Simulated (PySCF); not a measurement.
# CHAuO: NMR shieldings, spin-spin couplings, relativistic core levels

What do calculations give for the NMR shieldings, spin-spin couplings, relativistic core levels of CHAuO (`[H][Au]<-[C-]#[O+]`)?

Programs: PySCF 2.14.0, with routines of our own; each step states its level. All values are computed. Atoms count from 0.

### 1 The starting structure

4 atoms, charge 0, multiplicity 1; geometry from: GFN2-xTB.

### 2 Optimising the geometry at PBE0-D3(BJ)/def2-SVP

What the job is given:

```
{"job": {"xc": "PBE0", "basis": "def2-SVP", "d3": "d3bj", "grid": 1, "maxiter": 30, "shake": 0.03, "kind": "geom"}, "charge": 0, "multiplicity": 1}
Au    -0.130110     0.109930    -0.814000
C     -0.166310     0.105510     1.055200
O      0.242960    -0.313360     1.986890
H      0.136760     0.007480    -2.258550
```

The run is started by

```sh
$ OMP_NUM_THREADS=1 python heavy_run.py task.json out
```

The driver reads the jobs from task.json and runs them one after another.

The program printed:

```text
step   0  E = -249.42676724  max force = 0.088403
step   1  E = -249.44553163  max force = 0.015382
step   2  E = -249.44713966  max force = 0.007145
step   3  E = -249.44846374  max force = 0.008740
step   4  E = -249.44929794  max force = 0.007030
step   5  E = -249.44972295  max force = 0.002525
step   6  E = -249.44978554  max force = 0.001666
step   7  E = -249.44940734  max force = 0.017677
step   8  E = -249.42465294  max force = 0.158919
step   9  E = -249.44015920  max force = 0.053913
step  10  E = -249.44026958  max force = 0.041818
step  11  E = -249.44063832  max force = 0.041424
step  12  E = -249.44216977  max force = 0.021749
step  13  E = -249.44376535  max force = 0.019339
step  14  E = -249.44568912  max force = 0.015636
step  15  E = -249.44772823  max force = 0.010491
step  16  E = -249.44931091  max force = 0.013177
step  17  E = -249.44644102  max force = 0.054478
step  18  E = -249.44913890  max force = 0.020393
step  19  E = -249.44952911  max force = 0.002676
step  20  E = -249.44958879  max force = 0.001354
step  21  E = -249.44968375  max force = 0.002789
step  22  E = -249.44973951  max force = 0.002953
step  23  E = -249.44976725  max force = 0.001327
step  24  E = -249.44977189  max force = 0.002988
step  25  E = -249.44977087  max force = 0.002084
step  26  E = -249.44977535  max force = 0.000914
step  27  E = -249.44977739  max force = 0.000547
step  28  E = -249.44977910  max force = 0.000586
step  29  E = -249.44978182  max force = 0.000533
step  30  E = -249.44978530  max force = 0.000593
optimisation not converged
```

Wall time 50 s (1 thread of Intel Xeon Platinum 8375C at 2.90GHz, shared host); peak memory 0.27 GiB.

The steps of the relaxation: (the energy doesn't fall at every step)

| step | energy from step 0 (eV) | largest force component (eV/Å) |
| --- | --- | --- |
| 0 | 0.0000 | 4.5459 |
| 1 | -0.5106 | 0.7910 |
| 2 | -0.5544 | 0.3674 |
| 3 | -0.5904 | 0.4494 |
| 4 | -0.6131 | 0.3615 |
| 5 | -0.6247 | 0.1298 |
| 6 | -0.6264 | 0.0857 |
| 7 | -0.6161 | 0.9090 |
| 8 | 0.0575 | 8.1719 |
| 9 | -0.3644 | 2.7723 |
| 10 | -0.3674 | 2.1504 |
| 11 | -0.3775 | 2.1301 |
| 12 | -0.4191 | 1.1184 |
| 13 | -0.4625 | 0.9945 |
| 14 | -0.5149 | 0.8040 |
| 15 | -0.5704 | 0.5395 |
| 16 | -0.6134 | 0.6776 |
| 17 | -0.5354 | 2.8014 |
| 18 | -0.6088 | 1.0487 |
| 19 | -0.6194 | 0.1376 |
| 20 | -0.6210 | 0.0696 |
| 21 | -0.6236 | 0.1434 |
| 22 | -0.6251 | 0.1518 |
| 23 | -0.6259 | 0.0682 |
| 24 | -0.6260 | 0.1536 |
| 25 | -0.6260 | 0.1072 |
| 26 | -0.6261 | 0.0470 |
| 27 | -0.6261 | 0.0281 |
| 28 | -0.6262 | 0.0301 |
| 29 | -0.6263 | 0.0274 |
| 30 | -0.6264 | 0.0305 |

Distances of close pairs at the start and the end, largest changes first:

| bond | before (Å) | after (Å) | change (Å) |
| --- | --- | --- | --- |
| Au0–H3 | 1.473 | 1.610 | +0.137 |
| Au0–C1 | 1.870 | 1.986 | +0.116 |
| C1–O2 | 1.100 | 1.130 | +0.029 |

The end geometry stands in the next job.

The optimisation stopped before it met its thresholds, so this geometry is not quite a stationary point, and what follows inherits that.

| at the end point | value |
| --- | --- |
| point group (found at 0.08 Å tolerance) | Cinfv |
| rotational constants (GHz, main isotopes) | 2.774, 2.774 |
| dipole moment (D) | 2.73 |

### 3 NMR shieldings: PBE0/pcJ-1 Au:dyall-v2z, spin–orbit

What the job is given:

```
{"job": {"kind": "hnmr", "xc": "PBE0", "basis": {"default": "pcJ-1", "Au": "dyall-v2z"}, "rel": "so"}, "charge": 0, "multiplicity": 1}
Au     0.022170     0.039053    -0.878171
C      0.031937    -0.085629     1.103433
O      0.020243    -0.174429     2.229569
H      0.008950     0.130565    -2.485290
```

Method: PBE0/pcJ-1 Au:dyall-v2z GIAO NMR shielding, X2C with spin-orbit coupling, screened-nuclear two-electron part, Gaussian nuclei, gas phase.

The program printed:

```text
spin-free SCF
coarse grid: 21768 points
cycle   1  E = -19128.1951345079  dE = -4.059e-01  |g| = 1.729e+00  |ddm| = 1.922e+00
cycle   2  E = -19127.6787643083  dE =  5.164e-01  |g| = 2.218e+00  |ddm| = 1.565e+00
cycle   3  E = -19128.2049719419  dE = -5.262e-01  |g| = 8.487e-01  |ddm| = 1.381e+00
cycle   4  E = -19128.3062947260  dE = -1.013e-01  |g| = 2.157e-01  |ddm| = 4.321e-01
cycle   5  E = -19128.3116439415  dE = -5.349e-03  |g| = 6.011e-02  |ddm| = 1.127e-01
cycle   6  E = -19128.3120672765  dE = -4.233e-04  |g| = 1.890e-02  |ddm| = 2.998e-02
cycle   7  E = -19128.3121322704  dE = -6.499e-05  |g| = 7.722e-03  |ddm| = 1.528e-02
cycle   8  E = -19128.3121397232  dE = -7.453e-06  |g| = 9.455e-04  |ddm| = 5.199e-03
final grid: 43384 points
cycle   9  E = -19128.3092134118  dE = -1.571e-04  |g| = 5.792e-02  |ddm| = 1.505e-03
cycle  10  E = -19128.3092122787  dE =  1.133e-06  |g| = 3.807e-03  |ddm| = 2.404e-03
cycle  11  E = -19128.3092075478  dE =  4.731e-06  |g| = 7.557e-03  |ddm| = 4.478e-03
cycle  12  E = -19128.3092137867  dE = -6.239e-06  |g| = 3.764e-04  |ddm| = 2.936e-03
cycle  13  E = -19128.3092138051  dE = -1.848e-08  |g| = 7.776e-05  |ddm| = 2.087e-04
cycle  14  E = -19128.3092138060  dE = -8.840e-10  |g| = 1.878e-05  |ddm| = 4.411e-05
converged SCF energy = -19128.3092138060
two-component SCF
cycle   1  E = -19117.3859565517  dE = -1.912e+04  |FDS-SDF| = 5.490e+02
cycle   2  E = -19147.2699661251  dE = -2.988e+01  |FDS-SDF| = 1.782e+00
cycle   3  E = -19147.2751903539  dE = -5.224e-03  |FDS-SDF| = 1.409e-01
cycle   4  E = -19147.2749988790  dE =  1.915e-04  |FDS-SDF| = 1.438e-01
cycle   5  E = -19147.2754828533  dE = -4.840e-04  |FDS-SDF| = 2.790e-02
cycle   6  E = -19147.2755375262  dE = -5.467e-05  |FDS-SDF| = 8.621e-03
cycle   7  E = -19147.2755495954  dE = -1.207e-05  |FDS-SDF| = 1.718e-03
cycle   8  E = -19147.2755503517  dE = -7.563e-07  |FDS-SDF| = 1.124e-03
cycle   9  E = -19147.2755507372  dE = -3.855e-07  |FDS-SDF| = 2.371e-04
cycle  10  E = -19147.2755507605  dE = -2.330e-08  |FDS-SDF| = 8.721e-05
converged, E = -19147.2755507605

Field gradients (au) and densities at the nuclei (bohr^-3)
atom        Vxx        Vyy        Vzz        centre      nuclear mean
  0 Au     3.9914     3.9915    -7.9829    2147331.856    1968834.941
  1 C      0.3877     0.3878    -0.7755        126.720        126.718
  2 O      0.2213     0.2214    -0.4427        311.659        311.648
  3 H     -0.0764    -0.0764     0.1528          0.400          0.400
without picture change
  0 Au                         -12.6972                   5624282.351

Core orbital energies (eV)
atom   shell        mean    spread
  0 Au 1s       -80624.040   0.000
  0 Au 2s       -14261.430   0.000
  0 Au 3s        -3385.066   0.000
  0 Au 4s         -745.480   0.000
  0 Au 5s         -114.738   0.000
  0 Au 2p1/2    -13670.477   0.000
  0 Au 2p3/2    -11840.339   0.009
  0 Au 3p1/2     -3119.737   0.000
  0 Au 3p3/2     -2713.694   0.001
  0 Au 4p1/2      -631.952   0.000
  0 Au 4p3/2      -534.110   0.059
  0 Au 5p1/2       -77.361   0.000
  0 Au 5p3/2       -60.585   0.422
  0 Au 3d3/2     -2274.626   0.010
  0 Au 3d5/2     -2187.533   0.016
  0 Au 4d3/2      -348.318   0.049
  0 Au 4d5/2      -329.864   0.063
  0 Au 4f5/2       -90.014   0.109
  0 Au 4f7/2       -86.178   0.121

vertical triplet (scalar unrestricted SCF): 4.088 eV

Shielding tensors (ppm)
atom      isotropic    diamagn.    paramagn.     s11        s22        s33       span
  0 Au    11332.95     8435.49     2897.46    9173.68    9174.41   15650.75    6477.07
  1 C       -20.57      252.52     -273.09    -172.73    -172.71     283.75     456.48
  2 O       -26.10      398.97     -425.07    -245.80    -245.77     413.28     659.08
  3 H        24.20       29.49       -5.29       8.99       9.00      54.62      45.64
```

It took 2.2 min on 1 thread of Intel Xeon Platinum 8375C at 2.90GHz, shared host; peak memory 1.3 GiB.

In short:

| quantity | value |
| --- | --- |
| energy from spin-orbit coupling | -18.9663 Eh |

Orbitals, density, ELF and potential are computed afterwards from the orbital file.

Frontier orbitals at PBE0/dyall-v2z+pcJ-1, with the share of their density that lies nearest to each atom:

| orbital | energy (eV) | lies on |
| --- | --- | --- |
| HOMO | -7.71 | Au0 67 %; H3 31 % |
| LUMO | -2.25 | C1 51 %; Au0 22 %; O2 21 % |

ELF in a plane through or near 4 of the atoms.

Ten even steps from ' ' (0.00) to '@' (1.00):
```
                                                        
                                                        
                              ........                  
                          ....::::::::......            
            ........  ......::::::::::::::::..          
          ..--==--::::----::::----::::--++**++..        
          --****++====****::--====--::==%%@@@@++..      
        ..**%%%%####++##%%::--++**++::++@@@@@@%%--      
        ::##@@##**%%::==%%::--++==++--**@@@@@@@@++      
        --%%@@++**%%::==%%::==++**==--##@@@@@@@@**      
        --%%@@++++%%::--%%::==++**==--##@@@@@@@@**      
        ::##%%##**%%::==%%::--++++**--**@@@@@@@@++      
        ..++%%%%####++##%%::--++**++::++@@@@@@##::      
          --****++====****::--====--::==%%@@%%==        
          ..--==::::::----::::------::--++**++..        
            ................::::::::::::::::..          
                          ....::::::::......            
                              ........                  
                                                        
                                                        
```
The map spans 10.2 Å across and 5.2 Å up, centred on the molecule. Atoms in the plane (x, y in Å): Au0 (0.9, 0.0), C1 (-1.1, 0.0), O2 (-2.2, 0.0), H3 (2.5, 0.0).

On the surface of density 0.002 e/bohr³ the electrostatic potential runs from -0.81 to 1.47 V.

### 4 Spin-spin couplings: PBE0/pcJ-1 Au:dyall-v2z, spin–orbit

What the job is given:

```
{"job": {"kind": "hj", "xc": "PBE0", "basis": {"default": "pcJ-1", "Au": "dyall-v2z"}, "rel": "so", "atoms": [0]}, "charge": 0, "multiplicity": 1}
Au     0.022170     0.039053    -0.878171
C      0.031937    -0.085629     1.103433
O      0.020243    -0.174429     2.229569
H      0.008950     0.130565    -2.485290
```

Method: PBE0/pcJ-1 Au:dyall-v2z indirect spin-spin coupling, X2C with spin-orbit coupling, screened-nuclear two-electron part, Gaussian nuclei, gas phase.

The program printed:

```text
spin-free SCF
coarse grid: 21768 points
cycle   1  E = -19128.1951345079  dE = -4.059e-01  |g| = 1.729e+00  |ddm| = 1.922e+00
cycle   2  E = -19127.6787643083  dE =  5.164e-01  |g| = 2.218e+00  |ddm| = 1.565e+00
cycle   3  E = -19128.2049719419  dE = -5.262e-01  |g| = 8.487e-01  |ddm| = 1.381e+00
cycle   4  E = -19128.3062947260  dE = -1.013e-01  |g| = 2.157e-01  |ddm| = 4.321e-01
cycle   5  E = -19128.3116439415  dE = -5.349e-03  |g| = 6.011e-02  |ddm| = 1.127e-01
cycle   6  E = -19128.3120672765  dE = -4.233e-04  |g| = 1.890e-02  |ddm| = 2.998e-02
cycle   7  E = -19128.3121322704  dE = -6.499e-05  |g| = 7.722e-03  |ddm| = 1.528e-02
cycle   8  E = -19128.3121397232  dE = -7.453e-06  |g| = 9.455e-04  |ddm| = 5.199e-03
final grid: 43384 points
cycle   9  E = -19128.3092134118  dE = -1.571e-04  |g| = 5.792e-02  |ddm| = 1.505e-03
cycle  10  E = -19128.3092122787  dE =  1.133e-06  |g| = 3.807e-03  |ddm| = 2.404e-03
cycle  11  E = -19128.3092075478  dE =  4.731e-06  |g| = 7.557e-03  |ddm| = 4.478e-03
cycle  12  E = -19128.3092137867  dE = -6.239e-06  |g| = 3.764e-04  |ddm| = 2.936e-03
cycle  13  E = -19128.3092138051  dE = -1.848e-08  |g| = 7.776e-05  |ddm| = 2.087e-04
cycle  14  E = -19128.3092138060  dE = -8.840e-10  |g| = 1.878e-05  |ddm| = 4.411e-05
converged SCF energy = -19128.3092138060
two-component SCF
cycle   1  E = -19117.3859565517  dE = -1.912e+04  |FDS-SDF| = 5.490e+02
cycle   2  E = -19147.2699661251  dE = -2.988e+01  |FDS-SDF| = 1.782e+00
cycle   3  E = -19147.2751903539  dE = -5.224e-03  |FDS-SDF| = 1.409e-01
cycle   4  E = -19147.2749988790  dE =  1.915e-04  |FDS-SDF| = 1.438e-01
cycle   5  E = -19147.2754828533  dE = -4.840e-04  |FDS-SDF| = 2.790e-02
cycle   6  E = -19147.2755375262  dE = -5.467e-05  |FDS-SDF| = 8.621e-03
cycle   7  E = -19147.2755495954  dE = -1.207e-05  |FDS-SDF| = 1.718e-03
cycle   8  E = -19147.2755503517  dE = -7.563e-07  |FDS-SDF| = 1.124e-03
cycle   9  E = -19147.2755507372  dE = -3.855e-07  |FDS-SDF| = 2.371e-04
cycle  10  E = -19147.2755507605  dE = -2.330e-08  |FDS-SDF| = 8.721e-05
converged, E = -19147.2755507605

Indirect spin-spin couplings
  i        j     bonds      J/Hz   K/1e19 T2/J   anisotropy/Hz
  0 197Au   1  13C    1       56.16     1068.67        64.0
  0 197Au   2  17O    2      -12.27      433.03       -14.4
  0 197Au   3   1H    1      355.10     1699.42         8.9
```

Wall time 93 s (1 thread of Intel Xeon Platinum 8375C at 2.90GHz, shared host); peak memory 0.9 GiB.

In short:

| quantity | value |
| --- | --- |
| energy from spin-orbit coupling | -18.9663 Eh |

### 5 Relativistic core levels: PBE0/pcJ-1 Au:dyall-v2z, spin–orbit

What the job is given:

```
{"job": {"kind": "hxps", "xc": "PBE0", "basis": {"default": "pcJ-1", "Au": "dyall-v2z"}, "rel": "so", "holes": [[0, "4f"]]}, "charge": 0, "multiplicity": 1}
Au     0.022170     0.039053    -0.878171
C      0.031937    -0.085629     1.103433
O      0.020243    -0.174429     2.229569
H      0.008950     0.130565    -2.485290
```

With the program's defaults for keys left out, this is: PBE0/pcJ-1 Au:dyall-v2z core ionisation, delta-SCF with one localised hole, X2C with spin-orbit coupling, screened-nuclear two-electron part, Gaussian nuclei, gas phase.

The program printed:

```text
spin-free SCF
coarse grid: 21768 points
cycle   1  E = -19128.1951345079  dE = -4.059e-01  |g| = 1.729e+00  |ddm| = 1.922e+00
cycle   2  E = -19127.6787643083  dE =  5.164e-01  |g| = 2.218e+00  |ddm| = 1.565e+00
cycle   3  E = -19128.2049719419  dE = -5.262e-01  |g| = 8.487e-01  |ddm| = 1.381e+00
cycle   4  E = -19128.3062947260  dE = -1.013e-01  |g| = 2.157e-01  |ddm| = 4.321e-01
cycle   5  E = -19128.3116439415  dE = -5.349e-03  |g| = 6.011e-02  |ddm| = 1.127e-01
cycle   6  E = -19128.3120672765  dE = -4.233e-04  |g| = 1.890e-02  |ddm| = 2.998e-02
cycle   7  E = -19128.3121322704  dE = -6.499e-05  |g| = 7.722e-03  |ddm| = 1.528e-02
cycle   8  E = -19128.3121397232  dE = -7.453e-06  |g| = 9.455e-04  |ddm| = 5.199e-03
final grid: 43384 points
cycle   9  E = -19128.3092134118  dE = -1.571e-04  |g| = 5.792e-02  |ddm| = 1.505e-03
cycle  10  E = -19128.3092122787  dE =  1.133e-06  |g| = 3.807e-03  |ddm| = 2.404e-03
cycle  11  E = -19128.3092075478  dE =  4.731e-06  |g| = 7.557e-03  |ddm| = 4.478e-03
cycle  12  E = -19128.3092137867  dE = -6.239e-06  |g| = 3.764e-04  |ddm| = 2.936e-03
cycle  13  E = -19128.3092138051  dE = -1.848e-08  |g| = 7.776e-05  |ddm| = 2.087e-04
cycle  14  E = -19128.3092138060  dE = -8.840e-10  |g| = 1.878e-05  |ddm| = 4.411e-05
converged SCF energy = -19128.3092138060
two-component SCF
cycle   1  E = -19117.3859565517  dE = -1.912e+04  |FDS-SDF| = 5.490e+02
cycle   2  E = -19147.2699661251  dE = -2.988e+01  |FDS-SDF| = 1.782e+00
cycle   3  E = -19147.2751903539  dE = -5.224e-03  |FDS-SDF| = 1.409e-01
cycle   4  E = -19147.2749988790  dE =  1.915e-04  |FDS-SDF| = 1.438e-01
cycle   5  E = -19147.2754828533  dE = -4.840e-04  |FDS-SDF| = 2.790e-02
cycle   6  E = -19147.2755375262  dE = -5.467e-05  |FDS-SDF| = 8.621e-03
cycle   7  E = -19147.2755495954  dE = -1.207e-05  |FDS-SDF| = 1.718e-03
cycle   8  E = -19147.2755503517  dE = -7.563e-07  |FDS-SDF| = 1.124e-03
cycle   9  E = -19147.2755507372  dE = -3.855e-07  |FDS-SDF| = 2.371e-04
cycle  10  E = -19147.2755507605  dE = -2.330e-08  |FDS-SDF| = 8.721e-05
converged, E = -19147.2755507605

Field gradients (au) and densities at the nuclei (bohr^-3)
atom        Vxx        Vyy        Vzz        centre      nuclear mean
  0 Au     3.9914     3.9915    -7.9829    2147331.856    1968834.941
  1 C      0.3877     0.3878    -0.7755        126.720        126.718
  2 O      0.2213     0.2214    -0.4427        311.659        311.648
  3 H     -0.0764    -0.0764     0.1528          0.400          0.400
without picture change
  0 Au                         -12.6972                   5624282.351

Core orbital energies (eV)
atom   shell        mean    spread
  0 Au 1s       -80624.040   0.000
  0 Au 2s       -14261.430   0.000
  0 Au 3s        -3385.066   0.000
  0 Au 4s         -745.480   0.000
  0 Au 5s         -114.738   0.000
  0 Au 2p1/2    -13670.477   0.000
  0 Au 2p3/2    -11840.339   0.009
  0 Au 3p1/2     -3119.737   0.000
  0 Au 3p3/2     -2713.694   0.001
  0 Au 4p1/2      -631.952   0.000
  0 Au 4p3/2      -534.110   0.059
  0 Au 5p1/2       -77.361   0.000
  0 Au 5p3/2       -60.585   0.422
  0 Au 3d3/2     -2274.626   0.010
  0 Au 3d5/2     -2187.533   0.016
  0 Au 4d3/2      -348.318   0.049
  0 Au 4d5/2      -329.864   0.063
  0 Au 4f5/2       -90.014   0.109
  0 Au 4f7/2       -86.178   0.121

hole in 4f7/2 of atom 0
cycle   1  E = -19143.4150556700  dE = -1.914e+04  |FDS-SDF| = 3.415e+00
cycle   2  E = -19143.1201640989  dE =  2.949e-01  |FDS-SDF| = 4.785e+00
cycle   3  E = -19143.9192854364  dE = -7.991e-01  |FDS-SDF| = 3.006e-01
cycle   4  E = -19143.9190924401  dE =  1.930e-04  |FDS-SDF| = 2.394e-01
cycle   5  E = -19143.9281985771  dE = -9.106e-03  |FDS-SDF| = 4.884e-02
cycle   6  E = -19143.9285652732  dE = -3.667e-04  |FDS-SDF| = 8.342e-03
cycle   7  E = -19143.9285744192  dE = -9.146e-06  |FDS-SDF| = 1.128e-03
cycle   8  E = -19143.9285748030  dE = -3.838e-07  |FDS-SDF| = 5.450e-04
cycle   9  E = -19143.9285748680  dE = -6.497e-08  |FDS-SDF| = 1.191e-04
converged, E = -19143.9285748680

Core binding energies (eV)
atom   line    delta-SCF   -orbital   splitting
  0 Au 4f7/2       91.14      86.18     3.836
```

Run time: 68 s. Hardware: 1 thread of Intel Xeon Platinum 8375C at 2.90GHz, shared host; peak memory 1.1 GiB.

Key values:

| quantity | value |
| --- | --- |
| energy from spin-orbit coupling | -18.9663 Eh |

### 6 NMR shieldings: PBE0/pcJ-1 Au:dyall-v2z, spin-free

What the job is given:

```
{"job": {"kind": "hnmr", "xc": "PBE0", "basis": {"default": "pcJ-1", "Au": "dyall-v2z"}, "rel": "sf"}, "charge": 0, "multiplicity": 1}
Au     0.022170     0.039053    -0.878171
C      0.031937    -0.085629     1.103433
O      0.020243    -0.174429     2.229569
H      0.008950     0.130565    -2.485290
```

With the program's defaults for keys left out, this is: PBE0/pcJ-1 Au:dyall-v2z GIAO NMR shielding, spin-free X2C, Gaussian nuclei, gas phase.

The program printed:

```text
spin-free SCF
coarse grid: 21768 points
cycle   1  E = -19128.1951345079  dE = -4.059e-01  |g| = 1.729e+00  |ddm| = 1.922e+00
cycle   2  E = -19127.6787643083  dE =  5.164e-01  |g| = 2.218e+00  |ddm| = 1.565e+00
cycle   3  E = -19128.2049719419  dE = -5.262e-01  |g| = 8.487e-01  |ddm| = 1.381e+00
cycle   4  E = -19128.3062947260  dE = -1.013e-01  |g| = 2.157e-01  |ddm| = 4.321e-01
cycle   5  E = -19128.3116439415  dE = -5.349e-03  |g| = 6.011e-02  |ddm| = 1.127e-01
cycle   6  E = -19128.3120672765  dE = -4.233e-04  |g| = 1.890e-02  |ddm| = 2.998e-02
cycle   7  E = -19128.3121322704  dE = -6.499e-05  |g| = 7.722e-03  |ddm| = 1.528e-02
cycle   8  E = -19128.3121397232  dE = -7.453e-06  |g| = 9.455e-04  |ddm| = 5.199e-03
final grid: 43384 points
cycle   9  E = -19128.3092134118  dE = -1.571e-04  |g| = 5.792e-02  |ddm| = 1.505e-03
cycle  10  E = -19128.3092122787  dE =  1.133e-06  |g| = 3.807e-03  |ddm| = 2.404e-03
cycle  11  E = -19128.3092075478  dE =  4.731e-06  |g| = 7.557e-03  |ddm| = 4.478e-03
cycle  12  E = -19128.3092137867  dE = -6.239e-06  |g| = 3.764e-04  |ddm| = 2.936e-03
cycle  13  E = -19128.3092138051  dE = -1.848e-08  |g| = 7.776e-05  |ddm| = 2.087e-04
cycle  14  E = -19128.3092138060  dE = -8.840e-10  |g| = 1.878e-05  |ddm| = 4.411e-05
converged SCF energy = -19128.3092138060
check of the scalar solution
cycle   1  E = -19128.3092138061  dE = -1.913e+04  |FDS-SDF| = 1.878e-05
cycle   2  E = -19128.3092138059  dE =  1.310e-10  |FDS-SDF| = 3.805e-05
converged, E = -19128.3092138059

Field gradients (au) and densities at the nuclei (bohr^-3)
atom        Vxx        Vyy        Vzz        centre      nuclear mean
  0 Au     3.7598     3.7599    -7.5197    2133210.103    1955125.810
  1 C      0.3906     0.3907    -0.7813        126.729        126.727
  2 O      0.2253     0.2253    -0.4506        311.662        311.652
  3 H     -0.0764    -0.0764     0.1527          0.400          0.400
without picture change
  0 Au                         -12.3902                   5625228.789

Core orbital energies (eV)
atom   shell        mean    spread
  0 Au 1s       -80643.938   0.000
  0 Au 2s       -14266.223   0.000
  0 Au 3s        -3386.464   0.000
  0 Au 4s         -745.840   0.000
  0 Au 5s         -114.760   0.000
  0 Au 2p       -12388.520   0.016
  0 Au 3p        -2836.461   0.002
  0 Au 4p         -563.576   0.083
  0 Au 5p          -65.512   0.632
  0 Au 3d        -2222.736   0.016
  0 Au 4d         -337.278   0.074
  0 Au 4f          -87.893   0.128

Shielding tensors (ppm)
atom      isotropic    diamagn.    paramagn.     s11        s22        s33       span
  0 Au     6689.04     9777.55    -3088.51    4811.13    4811.42   10444.57    5633.44
  1 C        11.78      253.41     -241.63    -128.04    -128.03     291.41     419.45
  2 O       -23.91      401.25     -425.17    -243.53    -243.51     415.30     658.84
  3 H        31.08       29.54        1.54      18.23      18.23      56.78      38.54
```

Wall time 36 s (1 thread of Intel Xeon Platinum 8375C at 2.90GHz, shared host); peak memory 1.1 GiB.

[end of part 1 of 2]
